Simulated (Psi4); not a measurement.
# CH3NSn (SMILES N#[C][SnH3]): TPSS/def2-TZVP (core potential, sweep point 3)

What is the energy change on altering one bond length of CH3NSn at TPSS/def2-TZVP (core potential, sweep point 3)? 

The results are computed with Psi4 1.11.

### Step 1. Starting point

CH3NSn has 6 atoms, charge 0, and is taken as a singlet. SMILES: `N#[C][SnH3]`. The coordinates come from a PBE0-D4/def2-TZVP relaxation.

Bond lengths: N1–C2 1.152 Å, C2–Sn3 2.112 Å, Sn3–H4 1.695 Å, Sn3–H5 1.695 Å, Sn3–H6 1.695 Å. Angles: N1–C2–Sn3 179.8°, C2–Sn3–H4 106.1°, C2–Sn3–H5 106.0°, C2–Sn3–H6 106.1°, H4–Sn3–H5 112.7°, H4–Sn3–H6 112.6°, H5–Sn3–H6 112.6°.

### Step 2. A single-point energy at TPSS/def2-TZVP (core potential, sweep point 3)

calc.inp

```
memory 1600 MB

molecule mol {
  0 1
  N      2.057000    -0.924700     1.310700
  C      1.149600    -0.518100     0.728500
  Sn    -0.513900     0.221600    -0.342800
  H     -0.145000     1.830100    -0.731400
  H     -0.663700    -0.763700    -1.714300
  H     -1.841900     0.090700     0.703000
  symmetry c1
}

set basis def2-TZVP
set puream true
set scf_type pk
set dft_radial_points 99
set dft_spherical_points 590

result, w = energy('tpss', return_wfn=True)
print_variables()
```

Command:

```console
$ psi4 -n 1 calc.inp calc.out
```

calc.out:

```text
[...]
    !!!  WARNING: ECP capability is in beta. Please check occupations closely.  !!!
[...]
  Running in c1 symmetry.
[...]
  Nuclear repulsion =  104.330604119022212
[...]
  Multiplicity = 1
[...]
  Nalpha       = 19
  Nbeta        = 19
[...]
    Number of basis functions: 130
[...]
 WARNING: Atomic UHF is not converging! Try casting from a smaller basis or call Rob at CCMST.
   -------------------------
[...]
   @RKS iter   1:  -308.57604855589642   -1.19037e+00   6.25299e-03 ADIIS/DIIS
[...]
   @RKS iter   9:  -308.88780653558712   -4.46137e-08   4.72253e-07 DIIS
[...]
    Orbital Energies [Eh]
    ---------------------
    Doubly Occupied:
       1A    -14.100287     2A    -10.006910     3A     -4.962073
       4A     -3.335539     5A     -3.332261     6A     -3.332260
       7A     -0.981362     8A     -0.978130     9A     -0.978130
      10A     -0.974595    11A     -0.974593    12A     -0.837307
      13A     -0.536096    14A     -0.402244    15A     -0.339618
      16A     -0.339604    17A     -0.308788    18A     -0.305262
      19A     -0.305253
[...]
  @RKS Final Energy:  -308.88780653558712
   => Energetics <=
    Nuclear Repulsion Energy =            104.3306041190222118
    One-Electron Energy =                -710.3790674609093685
    Two-Electron Energy =                 328.5102993665152553
    DFT Exchange-Correlation Energy =     -31.3496425602152726
    Empirical Dispersion Energy =           0.0000000000000000
    VV10 Nonlocal Energy =                  0.0000000000000000
    Total Energy =                       -308.8878065355871172
[...]
 Multipole Moments:
 ------------------------------------------------------------------------------------
     Multipole            Electronic (a.u.)      Nuclear  (a.u.)        Total (a.u.)
 ------------------------------------------------------------------------------------
 L = 1.  Multiply by 2.5417464519 to convert [e a0] to [Debye]
 Dipole X            :        -25.6130491           24.3291123           -1.2839368
 Dipole Y            :         11.4122924          -10.8395568            0.5727356
 Dipole Z            :        -16.4795104           15.6537593           -0.8257511
 Magnitude           :                                                    1.6304553
[...]
```

Wall time 42 s (1 thread of AMD EPYC 7B13 (Zen 3), shared host); peak memory 0.89 GiB.

### Step 3. The distorted shape at the same level

job.in

```
memory 1600 mb

molecule molecule1 {
  0 1
  N      3.119370    -0.819983     0.474084
  C      2.211970    -0.413383    -0.108116
  Sn     0.548470     0.326317    -1.179416
  H      0.917370     1.934817    -1.568016
  H      0.398670    -0.658983    -2.550916
  H     -1.841900     0.090700     0.703000
  symmetry c1
}

set {
  basis def2-TZVP
  puream true
  scf_type pk
  dft_radial_points 99
  dft_spherical_points 590
}

result, w = energy("tpss", return_wfn=True)
print_variables()
```

Command:

```console
$ psi4 -n 1 job.in job.out
```

job.out:

```text
[...]
    !!!  WARNING: ECP capability is in beta. Please check occupations closely.  !!!
[...]
  Running in c1 symmetry.
[...]
  Nuclear repulsion =  100.713717068760801
[...]
  Multiplicity = 1
[...]
  Nalpha       = 19
  Nbeta        = 19
[...]
    Number of basis functions: 130
[...]
 WARNING: Atomic UHF is not converging! Try casting from a smaller basis or call Rob at CCMST.
   -------------------------
[...]
   @RKS iter   1:  -308.09085406098399   -8.41345e-01   7.30671e-03 DIIS/ADIIS
[...]
   @RKS iter  13:  -308.77608756551371   -4.33899e-08   4.25565e-07 DIIS
[...]
    Orbital Energies [Eh]
    ---------------------
    Doubly Occupied:
       1A    -14.114133     2A    -10.020629     3A     -4.985752
       4A     -3.359696     5A     -3.356865     6A     -3.354223
       7A     -1.002935     8A     -1.000433     9A     -1.000270
      10A     -0.997123    11A     -0.996929    12A     -0.850320
      13A     -0.540682    14A     -0.410152    15A     -0.354737
      16A     -0.328329    17A     -0.320726    18A     -0.318076
      19A     -0.250220
[...]
  @RKS Final Energy:  -308.77608756551371
   => Energetics <=
    Nuclear Repulsion Energy =            100.7137170687608005
    One-Electron Energy =                -702.5494827335802484
    Two-Electron Energy =                 324.2715908231477897
    DFT Exchange-Correlation Energy =     -31.2119127238421079
    Empirical Dispersion Energy =           0.0000000000000000
    VV10 Nonlocal Energy =                  0.0000000000000000
    Total Energy =                       -308.7760875655137056
[...]
 Multipole Moments:
 ------------------------------------------------------------------------------------
     Multipole            Electronic (a.u.)      Nuclear  (a.u.)        Total (a.u.)
 ------------------------------------------------------------------------------------
 L = 1.  Multiply by 2.5417464519 to convert [e a0] to [Debye]
 Dipole X            :        -23.4924628           22.8377797           -0.6546831
 Dipole Y            :         11.5721071          -10.9865563            0.5855508
 Dipole Z            :        -18.0203219           16.8281833           -1.1921387
 Magnitude           :                                                    1.4807682
[...]
```

Wall time 53 s (1 thread of AMD EPYC 7B13 (Zen 3), shared host); peak memory 0.89 GiB.

### Step 4. Results

At TPSS/def2-TZVP (core potential, sweep point 3):

| quantity | value |
| --- | --- |
| first shape: total energy | -308.88781 Eh |
| first shape: dipole moment | 4.14 D |
| first shape: HOMO energy | -8.31 eV |
| first shape: LUMO energy | -1.07 eV |
| first shape: HOMO–LUMO gap | 7.23 eV |
| distorted shape: total energy | -308.77609 Eh |
| distorted shape: dipole moment | 3.76 D |
| distorted shape: HOMO energy | -6.81 eV |
| distorted shape: LUMO energy | -4.76 eV |
| distorted shape: HOMO–LUMO gap | 2.05 eV |
| energy change with the Sn3–H6 bond stretched from 1.695 to 3.052 Å | 3.040 eV |

In words: One bond (distorted shape) is far stretched, which a spin-restricted single reference describes badly; a broken-symmetry solution may lie lower. With the Sn3–H6 bond stretched from 1.695 to 3.052 Å the energy rises by 3.04 eV (293 kJ/mol). The first shape isn't relaxed at this level, so the change isn't measured from a minimum. A restricted reference can't describe the breaking bond well at this length.
